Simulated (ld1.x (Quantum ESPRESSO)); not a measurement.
**Pseudopotential generation for titanium: PAW, PBE**

Aim: build the potential from the settings below, then test how well it stands in for the atom: other configurations, scattering, ghost states and the plane-wave cutoff that it needs.

Program: ld1.x (Quantum ESPRESSO) 7.5. Reference atom: PBE, scalar-relativistic, spherical and spin-unpolarised. All values are calculated.

## (1) Settings

Typed settings, in words:

| Property | Result |
| --- | --- |
| element | titanium (Ti, Z = 22) |
| type | PAW |
| frozen core | [Ne] |
| valence charge | 12 |
| reference configuration | 3s2 3p6 3d2 4s2 4p0 |
| partial waves | 3s (bound): rcut 1.65, rcutus 1.85 bohr; 4s (bound): rcut 1.65, rcutus 1.85 bohr; 3p (bound): rcut 1.80, rcutus 2.00 bohr; 4p (bound, empty): rcut 1.80, rcutus 2.00 bohr; 3d (bound): rcut 2.25, rcutus 2.75 bohr; 3d channel at 4.45 Ry: rcut 2.25, rcutus 2.75 bohr |
| local potential | all-electron potential smoothed inside 1.95 bohr (lloc = -1) |
| core correction | a·sin(br)/r model core inside 1.25 bohr |
| augmentation charge | PSQ, inside the norm-conserving radii |

The nodes and maxima of the atom's own shells, from an earlier all-electron run, set the scale for the radii.

All-electron outer shells of the reference configuration (PBE, scalar-relativistic, ld1.x):

| shell | level (eV) | outermost node (bohr) | outermost maximum (bohr) |
| --- | --- | --- | --- |
| 2s | -536.94 | 0.09 | 0.27 |
| 2p | -444.26 | – | 0.22 |
| 3s | -62.63 | 0.40 | 0.87 |
| 3p | -38.86 | 0.37 | 0.90 |
| 4s | -4.47 | 1.24 | 2.92 |
| 3d | -4.26 | – | 0.98 |
| 4p | -1.47 | 1.39 | 3.80 |

## (2) Generating the potential

Ti.in

```
 &input
   title='Ti', zed=22., rel=1, dft='PBE', iswitch=3,
   config='[Ar] 3d2 4s2 4p0',
   nld=3, rlderiv=3.00, eminld=-7.0, emaxld=5.0, deld=0.02
 /
 &inputp
   pseudotype=3, lpaw=.true., tm=.true., lloc=-1, rcloc=1.95,
   nlcc=.true., rcore=1.25,
   which_augfun='PSQ', rmatch_augfun_nc=.true.,
   file_pseudopw='Ti.UPF', file_wfcaegen='ae.wfc', file_wfcncgen='nc.wfc', file_beta='beta', file_chi='chi', file_wfcusgen='us.wfc'
 /
6
3S  1  0   2.00   0.00  1.65  1.85  0.0
4S  2  0   2.00   0.00  1.65  1.85  0.0
3P  2  1   6.00   0.00  1.80  2.00  0.0
4P  3  1   0.00   0.00  1.80  2.00  0.0
3D  3  2   2.00   0.00  2.25  2.75  0.0
3D  3  2   0.00   4.45  2.25  2.75  0.0
 &test
   configts(1)='3s2 3p6 3d2 4s2 4p0'
 /
```

Command:

```sh
ld1.x < Ti.in > Ti.out
```

The output, Ti.out (without the banner and most projector matrices):

```text
     Program LD1 v.7.5
     --------------------------- All-electron run ----------------------------

     Ti
     scalar relativistic calculation

     atomic number is 22.00
     dft =PBE   lsd =0 sic =0 latt =0  beta=0.20 tr2=1.0E-14
     Exchange-correlation= PBE
                           (   1   4   3   4   0   0   0)
     mesh =1177 r(mesh) = 100.37945 a.u. xmin = -7.00 dx = 0.01250
     1 Ry =  13.60569312 eV, c = 137.03599908

     n l     nl                  e(Ry)          e(Ha)          e(eV)
     1 0     1S 1( 2.00)      -357.8563      -178.9282     -4868.8833
     2 0     2S 1( 2.00)       -39.4641       -19.7321      -536.9370
     2 1     2P 1( 6.00)       -32.6525       -16.3262      -444.2596
     3 0     3S 1( 2.00)        -4.6035        -2.3017       -62.6334
     3 1     3P 1( 6.00)        -2.8562        -1.4281       -38.8608
     3 2     3D 1( 2.00)        -0.3130        -0.1565        -4.2588
     4 0     4S 1( 2.00)        -0.3283        -0.1641        -4.4667
     4 1     4P 1( 0.00)        -0.1078        -0.0539        -1.4663

     final scf error:  4.4E-15 reached in  24 iterations

     Etot =   -1707.131133 Ry,    -853.565567 Ha,  -23226.702321 eV

     Ekin =    1721.499962 Ry,     860.749981 Ha,   23422.200193 eV
     Encl =   -4058.485530 Ry,   -2029.242765 Ha,  -55218.508665 eV
     Eh   =     713.696309 Ry,     356.848154 Ha,    9710.332963 eV
     Exc  =     -83.841874 Ry,     -41.920937 Ha,   -1140.726812 eV

     normalization and overlap integrals

     s(1S/1S) =  1.000000  <r> =   0.0696  <r2> =    0.0065  r(max) =   0.0455
     s(2S/2S) =  1.000000  <r> =   0.3249  <r2> =    0.1249  r(max) =   0.2682
     s(2P/2P) =  1.000000  <r> =   0.2899  <r2> =    0.1037  r(max) =   0.2196
     s(3S/3S) =  1.000000  <r> =   1.0069  <r2> =    1.1699  r(max) =   0.8685
     s(3P/3P) =  1.000000  <r> =   1.0860  <r2> =    1.3907  r(max) =   0.9016
     s(3D/3D) =  1.000000  <r> =   1.6171  <r2> =    3.5729  r(max) =   0.9841
     s(4S/4S) =  1.000000  <r> =   3.5139  <r2> =   14.2499  r(max) =   2.9196
     s(4P/4P) =  1.000000  <r> =   4.8655  <r2> =   27.9402  r(max) =   3.7960

     ------------------------ End of All-electron run ------------------------

     --------------------- Generating PAW atomic setup --------------------

      Generating local potential from pseudized AE potential:
      Matching radius rcloc =   1.9500

      Local pseudo, rcloc= 1.933 Estimated cut-off energy=     6.61 Ry

      Computing core charge for nlcc:

       r > 1.26 : true rho core
       r < 1.26 : rho core = a sin(br)/r    a=   0.01  b=   2.32

      Integrated core pseudo-charge :   0.01
      Wfc-us  3S rcutus= 1.839  Estimated cut-off energy=    16.39 Ry
      Wfc-us  4S rcutus= 1.839  Estimated cut-off energy=    33.84 Ry
      Wfc-us  3P rcutus= 1.982  Estimated cut-off energy=    21.80 Ry
      Wfc-us  4P rcutus= 1.982  Estimated cut-off energy=    41.32 Ry
      Wfc-us  3D rcutus= 2.743  Estimated cut-off energy=    15.56 Ry
      Wfc-us  3D rcutus= 2.743  Estimated cut-off energy=    23.48 Ry

     Required augmentation: PSQ   radius:    2.750000

     Q pseudized with Bessel functions
     Expected ecutrho=     212.3784 due to l1=  1   l2=  1

     Estimated PAW energy = -183.208226 Ryd

     The PAW screened D coefficients
    -0.49044     1.01105     0.00000     0.00000     0.00000     0.00000
     1.01105     0.31908     0.00000     0.00000     0.00000     0.00000
     0.00000     0.00000    -2.31123    -0.18566     0.00000     0.00000
     0.00000     0.00000    -0.18566    -0.43145     0.00000     0.00000
     0.00000     0.00000     0.00000     0.00000    -0.51110     0.26541
     0.00000     0.00000     0.00000     0.00000     0.26541     0.55700

     The PAW descreened D coefficients (US)
     1.18104    -0.76950     0.00000     0.00000     0.00000     0.00000
    -0.76950    -0.63513     0.00000     0.00000     0.00000     0.00000
     0.00000     0.00000     5.59385    -0.55956     0.00000     0.00000
     0.00000     0.00000    -0.55956    -1.43769     0.00000     0.00000
     0.00000     0.00000     0.00000     0.00000     3.34773     1.83494
     0.00000     0.00000     0.00000     0.00000     1.83494     0.77158

     ------------------- End of pseudopotential generation -------------------

     [... the all-electron block is printed once more ...]


     Computing logarithmic derivative in   3.01237
     Computing logarithmic derivative in   3.01237
     Computing the partial wave expansion
     R is outside the sphere for l=    0 j= 0.00
     R is outside the sphere for l=    0 j= 0.00
     R is outside the sphere for l=    1 j= 0.00
     R is outside the sphere for l=    1 j= 0.00
     R is outside the sphere for l=    2 j= 0.00
     R is outside the sphere for l=    2 j= 0.00

     ---------------------- Testing the pseudopotential ----------------------

     Ti
     scalar relativistic calculation

     atomic number is 22.00   valence charge is 12.00
     dft = SLA  PW   PBX  PBC   lsd =0 sic =0 latt =0  beta=0.20 tr2=1.0E-14
     mesh =1177 r(mesh) = 100.37945 xmin = -7.00 dx = 0.01250

     n l     nl             e AE (Ry)        e PS (Ry)    De AE-PS (Ry)
     1 0     3S   1( 2.00)       -4.60347       -4.60339       -0.00008
     2 1     3P   1( 6.00)       -2.85621       -2.85611       -0.00010
     3 2     3D   1( 2.00)       -0.31302       -0.31298       -0.00004
     2 0     4S   1( 2.00)       -0.32830       -0.32829       -0.00001
     3 1     4P   1( 0.00)       -0.10777       -0.10777        0.00000

     eps = 6.6E-15  iter =  8

     Etot =   -1707.131133 Ry,    -853.565567 Ha,  -23226.702321 eV
     Etotps =  -183.208221 Ry,     -91.604110 Ha,   -2492.674829 eV

     Ekin =     136.945609 Ry,      68.472804 Ha,    1863.239927 eV
     Encl =    -329.312275 Ry,    -164.656138 Ha,   -4480.521759 eV
     Ehrt =      93.000459 Ry,      46.500230 Ha,    1265.335706 eV
     Ecxc =     -83.842013 Ry,     -41.921007 Ha,   -1140.728703 eV
     (Ecc =      -0.001207 Ry,      -0.000603 Ha,      -0.016419 eV)

     ---------------------- End of pseudopotential test ----------------------
```

Wall time 1.5 s (1 thread of Neoverse-V1, shared host). (Generation and the later configuration tests together.)

All-electron and pseudo partial waves u(r) = r·R(r), from the program's wave files:

```csv
r (bohr),3s AE,3s PS,3d AE,3d PS
0.138,-0.3398,0.2816,0.0654,0.0008
0.275,-0.5055,0.5390,0.2484,0.0065
0.413,0.0590,0.7561,0.4435,0.0212
0.550,0.6262,0.9153,0.5952,0.0474
0.688,0.9753,1.0109,0.6969,0.0865
0.825,1.1055,1.0409,0.7510,0.1369
0.963,1.0871,1.0119,0.7687,0.1965
1.100,0.9871,0.9360,0.7611,0.2604
1.238,0.8517,0.8274,0.7373,0.3244
1.375,0.7114,0.7041,0.7043,0.3824
1.513,0.5797,0.5790,0.6661,0.4307
1.650,0.4652,0.4655,0.6263,0.4655
1.788,0.3680,0.3680,0.5861,0.4855
1.925,0.2888,0.2888,0.5472,0.4904
2.062,0.2250,0.2250,0.5101,0.4823
2.200,0.1740,0.1740,0.4748,0.4638
2.338,0.1339,0.1339,0.4418,0.4388
2.475,0.1029,0.1029,0.4113,0.4109
2.613,0.0787,0.0787,0.3827,0.3827
2.750,0.0602,0.0602,0.3562,0.3562
2.888,0.0458,0.0458,0.3314,0.3314
3.025,0.0349,0.0349,0.3083,0.3083
3.162,0.0265,0.0265,0.2868,0.2868
3.300,0.0201,0.0201,0.2665,0.2665
3.438,0.0152,0.0152,0.2476,0.2476
3.575,0.0115,0.0115,0.2300,0.2300
```

## (3) Transferability test

Ti.test.in

```
 &input
   title='Ti', zed=22., rel=1, dft='PBE', iswitch=2,
   config='[Ar] 3d2 4s2 4p0'
 /
 &test
   file_pseudo='Ti.UPF', nconf=8,
   configts(1)='3s2 3p6 3d2 4s2 4p0',
   configts(2)='3s2 3p6 3d2 4s1 4p0',
   configts(3)='3s2 3p6 3d2 4s0 4p0',
   configts(4)='3s2 3p6 3d1 4s0 4p0',
   configts(5)='3s2 3p6 3d2 4s1.5 4p0',
   configts(6)='3s2 3p6 3d2.5 4s1.5 4p0',
   configts(7)='3s2 3p6 3d2 4s0 4p1',
   configts(8)='3s2 3p6 3d1 4s2 4p0'
 /
```

Command:

```sh
ld1.x < Ti.test.in > Ti.test.out
```

Ti.test.out, the pseudopotential blocks, each with the warnings that came before it, shortened:

```text
     ---------------------- Testing the pseudopotential ----------------------

     Ti
     scalar relativistic calculation

     atomic number is 22.00   valence charge is 12.00
     dft =SLA  PW   PBX  PBC   lsd =0 sic =0 latt =0  beta=0.20 tr2=1.0E-14
     mesh =1177 r(mesh) = 100.37945 xmin = -7.00 dx = 0.01250

     n l     nl             e AE (Ry)        e PS (Ry)    De AE-PS (Ry)
     1 0     3S   1( 2.00)       -4.60347       -4.60339       -0.00008
     2 1     3P   1( 6.00)       -2.85621       -2.85611       -0.00010
     3 2     3D   1( 2.00)       -0.31302       -0.31298       -0.00004
     2 0     4S   1( 2.00)       -0.32830       -0.32829       -0.00001
     3 1     4P   1( 0.00)       -0.10777       -0.10777        0.00000

     eps = 6.6E-15  iter =  8

     Etot =   -1707.131133 Ry,    -853.565567 Ha,  -23226.702321 eV
     Etotps =  -183.208221 Ry,     -91.604110 Ha,   -2492.674829 eV

     Ekin =     136.945609 Ry,      68.472804 Ha,    1863.239927 eV
     Encl =    -329.312275 Ry,    -164.656138 Ha,   -4480.521760 eV
     Ehrt =      93.000459 Ry,      46.500230 Ha,    1265.335706 eV
     Ecxc =     -83.842013 Ry,     -41.921007 Ha,   -1140.728703 eV
     (Ecc =      -0.001207 Ry,      -0.000603 Ha,      -0.016419 eV)

     ---------------------- End of pseudopotential test ----------------------

     BEWARE! Errors in PS-KS equations
     Warning: n=1, l=0 expected 0 nodes, found 1
     Warning: n=2, l=0 expected 1 nodes, found 2
     Warning: n=2, l=1 expected 0 nodes, found 1
     ---------------------- Testing the pseudopotential ----------------------

     Ti
     [...]
     n l     nl             e AE (Ry)        e PS (Ry)    De AE-PS (Ry)
     1 0     3S   1( 2.00)       -5.13888       -4.23034       -0.90854  !
     2 1     3P   1( 6.00)       -3.39209       -3.39209        0.00000
     3 2     3D   1( 2.00)       -0.83550       -0.10415       -0.73135  !
     2 0     4S   1( 1.00)       -0.76075       -0.24518       -0.51557  !
     3 1     4P   1( 0.00)       -0.48549       -0.48549        0.00000

     eps = 2.7E-17  iter = 19

     Etot =   -1706.591160 Ry,    -853.295580 Ha,  -23219.355616 eV
     Etotps =   -95.662334 Ry,     -47.831167 Ha,   -1301.552365 eV
     dEtot_ae =       0.539973 Ry
     dEtot_ps =      87.545886 Ry,   Delta E=     -87.005914 Ry

     [...]
     ---------------------- End of pseudopotential test ----------------------
```

7 tests gave no usable energy difference (3s2 3p6 3d2 4s1 4p0; 3s2 3p6 3d2 4s0 4p0; 3s2 3p6 3d1 4s0 4p0; 3s2 3p6 3d2 4s1.5 4p0; others); the test run stopped with "negative rho".

## (4) Logarithmic derivatives

Taken from the files of the generation run. The phase is arctan(r·u′/u) with u = r·R, unwrapped, with energies in Ry. A pole is an energy at which the radial function vanishes at the test radius. The pseudo phase is shifted by a multiple of π to meet the all-electron one at the reference energy. Levels narrower than the energy grid can be missing from the poles. Left out: s, where the overlap operator is not positive , so their phases aren't trusted. The last column is the largest difference on the grid between −1 and +1 Ry.

```tsv
channel	radius (bohr)	reference (Ry)	poles AE	poles PS	window around the reference with phases within 0.05 rad (Ry)	largest difference near zero (rad)
p	3.01	-0.11	-2.84, 2.03	-2.84, 1.98	below 3.3	0.003
d	3.01	-0.31	-0.15, 3.32	-0.14, 3.43	below 0.2	0.170
```

Phases (rad) along the scan:

```csv
E (Ry),d AE,d PS,p AE,p PS
-7.00,1.446,1.446,1.441,1.441
-6.48,1.441,1.442,1.435,1.435
-5.96,1.435,1.436,1.429,1.429
-5.44,1.429,1.430,1.421,1.421
-4.92,1.421,1.423,1.412,1.412
-4.40,1.413,1.415,1.401,1.401
-3.88,1.403,1.405,1.387,1.387
-3.36,1.390,1.393,1.365,1.365
-2.84,1.374,1.379,-1.560,-1.559
-2.32,1.353,1.359,-1.793,-1.793
-1.80,1.322,1.331,-1.836,-1.836
-1.28,1.269,1.283,-1.898,-1.898
-0.76,1.128,1.153,-2.013,-2.013
-0.24,-1.383,-1.375,-2.320,-2.320
0.28,-1.864,-1.810,-3.467,-3.469
0.80,-2.164,-1.994,-4.344,-4.347
1.32,-3.207,-2.445,-4.579,-4.583
1.84,-4.270,-3.839,-4.685,-4.691
2.36,-4.539,-4.436,-4.755,-4.766
2.88,-4.652,-4.615,-4.817,-4.840
3.40,-4.723,-4.708,-4.891,-4.951
3.92,-4.782,-4.778,-5.014,-5.254
4.44,-4.848,-4.848,-5.347,-6.853
4.96,-4.951,-4.943,-6.680,-7.566
```

## (5) Cutoff and ghost test in a Bessel basis

This step uses the generator's waves and projectors in a separate script. Basis: spherical Bessel functions vanishing at 20 bohr, q² up to the cutoff; potential fixed at the reference.

No cutoffs are read. The overlap operator is not positive in s (lowest eigenvalue -129.042), so the test is not defined there. The ghost test is not conclusive.

## (6) Results

| quantity | value |
| --- | --- |
| cutoffs | not determined |
| bound ghosts | not determined |
| configuration tests | no usable energy difference |
| largest phase difference near zero energy, channels read | 0.170 rad |
| lowest eigenvalue of the overlap (Bessel basis) | -129.042 (s) |
| density cutoff estimated by the generator | 212 Ry |

**Reading.** The overlap operator is not positive definite in s, so a plane-wave run would break down once the basis is large enough. The test run broke off, so later configurations gave nothing; no test gave an energy difference. No cutoffs are read. Ghosts could not be judged. Of the channels read, d scatters worst near zero energy, by up to 0.17 rad. All of this concerns the isolated atom, not yet a solid.
